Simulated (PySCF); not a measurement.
# 2-propylpyridine: NMR shifts and electronic excitations in gas and solvents

Aim: compute the NMR shifts and electronic excitations of 2-propylpyridine (`CCCc1ccccn1`), and see what a dielectric continuum does where one was used.

Computed with PySCF 2.14.0, with density-fitted response routines of our own, on a single molecule, in the gas phase or a continuum. Atoms count from 0, in the outputs and in this text.

## Step 1: The starting structure

20 atoms, charge 0, multiplicity 1; geometry from: GFN2-xTB. The atoms were then displaced at random by about 0.01 Å, so the start is not that level's minimum.

Bonds of the start (Å): C0–C1 1.50, C1–C2 1.52, C2–C3 1.55, C3–C4 1.38, C4–C5 1.39, C5–C6 1.39, C6–C7 1.38, C7–N8 1.34, N8–C3 1.34, C0–H9 1.08, C0–H10 1.10, C0–H11 1.11, C1–H12 1.10, C1–H13 1.08, C2–H14 1.09, C2–H15 1.07, C4–H16 1.06, C5–H17 1.07, C6–H18 1.07, C7–H19 1.08.

## Step 2: Relaxing the molecule at PBE0-D3(BJ)/def2-SVP

Job settings and geometry (Å):

```
{"job": {"xc": "PBE0", "basis": "def2-SVP", "d3": "d3bj", "grid": 1, "shake": 0.01, "kind": "geom"}, "charge": 0, "multiplicity": 1}
C     -2.259410     0.949760     0.036190
C     -2.018860    -0.418690    -0.532810
C     -1.018500    -1.191140     0.311760
C      0.392030    -0.548730     0.263210
C      1.167480    -0.684920    -0.869800
C      2.399090    -0.046540    -0.873030
C      2.799800     0.680770     0.240820
C      1.928810     0.754750     1.305830
N      0.732710     0.158080     1.345530
H     -1.358980     1.543290     0.101910
H     -2.706960     0.901600     1.041850
H     -2.974840     1.517200    -0.593260
H     -2.975720    -0.968780    -0.575260
H     -1.652850    -0.325990    -1.545610
H     -1.337180    -1.216840     1.358290
H     -0.931250    -2.200840    -0.041090
H      0.840450    -1.251690    -1.706820
H      3.044530    -0.128310    -1.724060
H      3.742210     1.177610     0.276860
H      2.136440     1.314790     2.209600
```

Launch:

```
$ OMP_NUM_THREADS=1 python probes_run.py task.json out
```

The driver reads the jobs from task.json and runs them one after another.

The program printed:

```text
step   0  E = -365.54018268  max force = 0.047640
step   1  E = -365.54694480  max force = 0.005584
step   2  E = -365.54707369  max force = 0.002646
step   3  E = -365.54706749  max force = 0.002851
step   4  E = -365.54712184  max force = 0.000801
step   5  E = -365.54712968  max force = 0.000320
optimisation converged
```

Run time: 1.7 min. Hardware: 1 thread of Arm Neoverse V1, shared host; peak memory 0.81 GiB.

Along the way:

```csv
step,energy from step 0 (eV),largest force component (eV/Å)
0,0.0000,2.4497
1,-0.1840,0.2871
2,-0.1875,0.1361
3,-0.1873,0.1466
4,-0.1888,0.0412
5,-0.1890,0.0165
```

Distances of close pairs at the start and the end, largest changes first:

| bond | before (Å) | after (Å) | change (Å) |
| --- | --- | --- | --- |
| C2–C3 | 1.551 | 1.504 | -0.047 |
| C4–H16 | 1.062 | 1.093 | +0.030 |
| C2–H15 | 1.073 | 1.102 | +0.029 |
| C6–H18 | 1.066 | 1.092 | +0.026 |
| C1–H13 | 1.081 | 1.104 | +0.024 |
| C3–C4 | 1.380 | 1.403 | +0.023 |
| C5–H17 | 1.071 | 1.093 | +0.022 |
| C0–H9 | 1.080 | 1.101 | +0.020 |

The end geometry stands in the next job.

| at the end point | value |
| --- | --- |
| point group (found at 0.08 Å tolerance) | C1 |
| rotational constants (GHz, main isotopes) | 3.337, 1.099, 0.983 |
| dipole moment (D) | 1.81 |

## Step 3: Nuclear shieldings: PBE0/pcSseg-1 in cyclohexane

Job settings and geometry (Å):

```
{"job": {"kind": "nmr", "xc": "PBE0", "basis": "pcSseg-1", "solvent": "cyclohexane", "pop": true}, "charge": 0, "multiplicity": 1}
C     -2.062130     0.704917    -0.131991
C     -1.772780    -0.681069    -0.685231
C     -0.714954    -1.453417     0.110171
C      0.638088    -0.798302     0.081722
C      1.472058    -0.916512    -1.039743
C      2.699527    -0.264780    -1.044637
C      3.061974     0.489104     0.069796
C      2.168065     0.547901     1.136495
N      0.991528    -0.073967     1.147132
H     -1.155694     1.328998    -0.111746
H     -2.437473     0.648958     0.901919
H     -2.817986     1.226752    -0.738320
H     -2.700446    -1.277787    -0.701500
H     -1.446411    -0.602262    -1.737438
H     -1.023910    -1.529387     1.163798
H     -0.634956    -2.477518    -0.289730
H      1.155161    -1.519736    -1.894180
H      3.367824    -0.345470    -1.905875
H      4.016027     1.018281     0.114650
H      2.417413     1.129154     2.032295
```

Level: GIAO PBE0/pcSseg-1 NMR shielding, non-relativistic, IEF-PCM cyclohexane.

The program printed:

```text
coarse grid: 16576 points
cycle   1  E = -365.6455100088  dE =  1.227e+00  |g| = 4.125e-01  |ddm| = 4.070e+00
cycle   2  E = -365.6416137571  dE =  3.896e-03  |g| = 4.567e-01  |ddm| = 8.730e-01
cycle   3  E = -365.6918078535  dE = -5.019e-02  |g| = 6.284e-02  |ddm| = 4.253e-01
cycle   4  E = -365.6923080874  dE = -5.002e-04  |g| = 3.870e-02  |ddm| = 6.718e-02
cycle   5  E = -365.6926292413  dE = -3.212e-04  |g| = 8.946e-03  |ddm| = 4.272e-02
cycle   6  E = -365.6926479377  dE = -1.870e-05  |g| = 3.268e-03  |ddm| = 1.172e-02
cycle   7  E = -365.6926506080  dE = -2.670e-06  |g| = 5.772e-04  |ddm| = 3.193e-03
final grid: 159752 points
cycle   8  E = -365.7453120327  dE = -4.585e-05  |g| = 8.295e-03  |ddm| = 4.579e-02
cycle   9  E = -365.7453079350  dE =  4.098e-06  |g| = 9.357e-03  |ddm| = 1.690e-02
cycle  10  E = -365.7453299708  dE = -2.204e-05  |g| = 1.303e-03  |ddm| = 9.011e-03
cycle  11  E = -365.7453303744  dE = -4.035e-07  |g| = 3.511e-04  |ddm| = 1.473e-03
cycle  12  E = -365.7453304020  dE = -2.765e-08  |g| = 9.732e-05  |ddm| = 3.772e-04
cycle  13  E = -365.7453304043  dE = -2.268e-09  |g| = 2.545e-05  |ddm| = 1.127e-04
cycle  14  E = -365.7453304044  dE = -1.475e-10  |g| = 5.353e-06  |ddm| = 2.594e-05
converged SCF energy = -365.7453304044

GIAO shielding tensors (ppm)
atom      isotropic    diamagn.    paramagn.     s11        s22        s33       span
  0 C      170.863     247.929     -77.066    159.263    170.704    182.623     23.360
  1 C      156.195     246.763     -90.568    145.998    154.548    168.040     22.041
  2 C      141.750     246.855    -105.106    129.394    135.919    159.935     30.541
  3 C       15.233     255.807    -240.574    -87.488    -14.530    147.716    235.204
  4 C       56.465     255.754    -199.289    -54.192     53.141    170.446    224.638
  5 C       42.010     252.474    -210.464    -73.496     21.239    178.288    251.784
  6 C       58.301     258.713    -200.412    -55.072     52.807    177.169    232.242
  7 C       29.659     250.029    -220.370    -81.105     26.439    143.643    224.749
  8 N      -92.017     331.308    -423.325   -376.114   -174.032    274.095    650.209
  9 H       30.672      32.030      -1.359     25.202     32.273     34.540      9.337
 10 H       30.422      29.987       0.435     26.712     27.909     36.645      9.933
 11 H       30.413      28.523       1.890     25.605     27.564     38.070     12.465
 12 H       29.485      29.077       0.408     24.695     27.753     36.006     11.311
 13 H       29.841      31.430      -1.589     25.211     29.149     35.163      9.952
 14 H       28.676      30.942      -2.266     25.468     27.319     33.242      7.773
 15 H       28.260      30.670      -2.410     24.634     27.170     32.977      8.342
 16 H       23.916      32.694      -8.777     20.318     22.280     29.151      8.834
 17 H       23.438      29.214      -5.776     20.219     23.590     26.505      6.286
 18 H       24.062      29.133      -5.071     21.440     23.977     26.769      5.329
 19 H       22.597      29.621      -7.025     18.536     23.031     26.223      7.686
```

Run time: 44 s. Hardware: 1 thread of Arm Neoverse V1, shared host; peak memory 1.1 GiB.

The references, computed at this level on geometries of the same kind, shield at (ppm): ¹H TMS 31.26, ¹³C TMS 184.8, ¹⁵N NH3 266.9. Their shielding less the atom's gives the shift. The references are single molecules in the same continuum, so shifts against H2O, NH3, PH3, H3PO4 or CFCl3 are not on the usual liquid scales and can be off by tens of ppm. Atoms listed in one row are averaged.

```csv
atoms,environment,σ (ppm),δ (ppm)
C3,substituted aromatic carbon next to a ring nitrogen,15.2,169.6
C7,aromatic CH next to a ring nitrogen,29.7,155.2
C5,aromatic CH,42.0,142.8
C4,aromatic CH,56.5,128.4
C6,aromatic CH,58.3,126.5
C2,sp3 CH2 on an aromatic ring,141.7,43.1
C1,sp3 CH2,156.2,28.6
C0,methyl carbon,170.9,14.0
H19,hydrogen on an aromatic CH next to a ring nitrogen,22.60,8.66
H17,hydrogen on an aromatic CH,23.44,7.82
H16,hydrogen on an aromatic CH,23.92,7.34
H18,hydrogen on an aromatic CH,24.06,7.19
"H14, H15",hydrogen on an sp3 CH2 on an aromatic ring,28.47,2.79
"H12, H13",hydrogen on an sp3 CH2,29.66,1.59
"H9, H10, H11",hydrogen on a methyl carbon,30.50,0.75
N8,pyridine-type ring nitrogen,-92.0,358.9
```

The run also stored atomic charges by several schemes (e):

```csv
atoms,Mulliken,IAO,Hirshfeld,ESP fit
C0,-0.28,-0.41,-0.12,-0.46
C1,-0.28,-0.24,-0.06,0.35
C2,-0.12,-0.27,-0.07,-0.46
C3,0.02,0.14,0.07,0.80
C4,-0.11,-0.19,-0.06,-0.61
C5,-0.01,-0.12,-0.03,0.21
C6,-0.19,-0.19,-0.06,-0.56
C7,0.13,-0.01,0.01,0.45
N8,-0.44,-0.30,-0.17,-0.78
```

Mayer bond orders: C0–C1 1.05, C1–C2 1.03, C2–C3 1.04, C3–C4 1.32, C4–C5 1.45, C5–C6 1.41, C6–C7 1.41, C7–N8 1.48, N8–C3 1.46.

Ring of atoms C3, C4, C5, C6, C7, N8: NICS(0) -7.1, NICS(1) -11.0, NICS(1)zz -27.7 ppm (means of both faces).

## Step 4: NMR shieldings: PBE0/pcSseg-1 in water

Settings changed since step 3:

```diff
@@ -1,2 +1,2 @@
-{"job": {"kind": "nmr", "xc": "PBE0", "basis": "pcSseg-1", "solvent": "cyclohexane", "pop": true}, "charge": 0, "multiplicity": 1}
+{"job": {"kind": "nmr", "xc": "PBE0", "basis": "pcSseg-1", "solvent": "water", "pop": false}, "charge": 0, "multiplicity": 1}
 C     -2.062130     0.704917    -0.131991
```

Method: GIAO PBE0/pcSseg-1 NMR shielding, non-relativistic, IEF-PCM water.

The program printed:

```text
coarse grid: 16576 points
cycle   1  E = -365.6527338617  dE =  1.220e+00  |g| = 4.040e-01  |ddm| = 4.069e+00
cycle   2  E = -365.6517344921  dE =  9.994e-04  |g| = 4.336e-01  |ddm| = 8.055e-01
cycle   3  E = -365.6970357126  dE = -4.530e-02  |g| = 5.216e-02  |ddm| = 3.653e-01
cycle   4  E = -365.6974117249  dE = -3.760e-04  |g| = 3.129e-02  |ddm| = 5.184e-02
cycle   5  E = -365.6976116240  dE = -1.999e-04  |g| = 7.452e-03  |ddm| = 2.990e-02
cycle   6  E = -365.6976232572  dE = -1.163e-05  |g| = 2.736e-03  |ddm| = 9.088e-03
cycle   7  E = -365.6976250990  dE = -1.842e-06  |g| = 5.007e-04  |ddm| = 2.641e-03
final grid: 159752 points
cycle   8  E = -365.7502443430  dE = -4.667e-05  |g| = 8.155e-03  |ddm| = 4.584e-02
cycle   9  E = -365.7502419302  dE =  2.413e-06  |g| = 8.896e-03  |ddm| = 1.592e-02
cycle  10  E = -365.7502617453  dE = -1.982e-05  |g| = 1.104e-03  |ddm| = 8.054e-03
cycle  11  E = -365.7502620248  dE = -2.795e-07  |g| = 3.092e-04  |ddm| = 1.138e-03
cycle  12  E = -365.7502620449  dE = -2.015e-08  |g| = 9.441e-05  |ddm| = 3.190e-04
cycle  13  E = -365.7502620471  dE = -2.173e-09  |g| = 2.150e-05  |ddm| = 1.056e-04
cycle  14  E = -365.7502620472  dE = -1.071e-10  |g| = 3.855e-06  |ddm| = 2.094e-05
converged SCF energy = -365.7502620472

GIAO shielding tensors (ppm)
atom      isotropic    diamagn.    paramagn.     s11        s22        s33       span
  0 C      171.168     248.482     -77.313    159.447    170.812    183.246     23.799
  1 C      156.706     246.705     -89.999    146.345    154.961    168.811     22.466
  2 C      141.643     246.806    -105.163    128.730    135.991    160.209     31.479
  3 C       15.070     256.191    -241.122    -87.329    -15.516    148.054    235.383
  4 C       55.266     255.219    -199.953    -55.773     49.805    171.767    227.540
  5 C       40.280     252.373    -212.093    -75.583     16.744    179.681    255.264
  6 C       57.231     258.381    -201.149    -56.709     49.920    178.483    235.192
  7 C       29.822     250.507    -220.685    -80.492     25.618    144.340    224.833
  8 N      -81.192     332.545    -413.736   -346.849   -169.796    273.070    619.919
  9 H       30.786      32.264      -1.478     25.370     32.391     34.597      9.227
 10 H       30.480      30.093       0.386     26.801     27.957     36.681      9.880
 11 H       30.316      28.496       1.820     25.484     27.428     38.035     12.552
 12 H       29.413      28.960       0.453     24.561     27.649     36.029     11.468
 13 H       29.738      31.285      -1.547     25.061     28.985     35.169     10.108
 14 H       28.838      31.055      -2.217     25.596     27.577     33.342      7.746
 15 H       28.078      30.447      -2.369     24.445     26.914     32.876      8.431
 16 H       23.650      32.403      -8.754     19.997     22.086     28.865      8.868
 17 H       23.176      29.065      -5.889     19.932     23.354     26.240      6.308
 18 H       23.814      28.980      -5.167     21.137     23.816     26.488      5.352
 19 H       22.588      29.478      -6.890     18.446     23.186     26.132      7.687
```

Run time: 41 s. Hardware: 1 thread of Arm Neoverse V1, shared host; peak memory 1.1 GiB.

In short: δ C3 170.4, C7 155.7, C5 145.2, C4 130.2, H19 8.65, H17 8.06 ppm.

(Continued in part 2 of 2.)
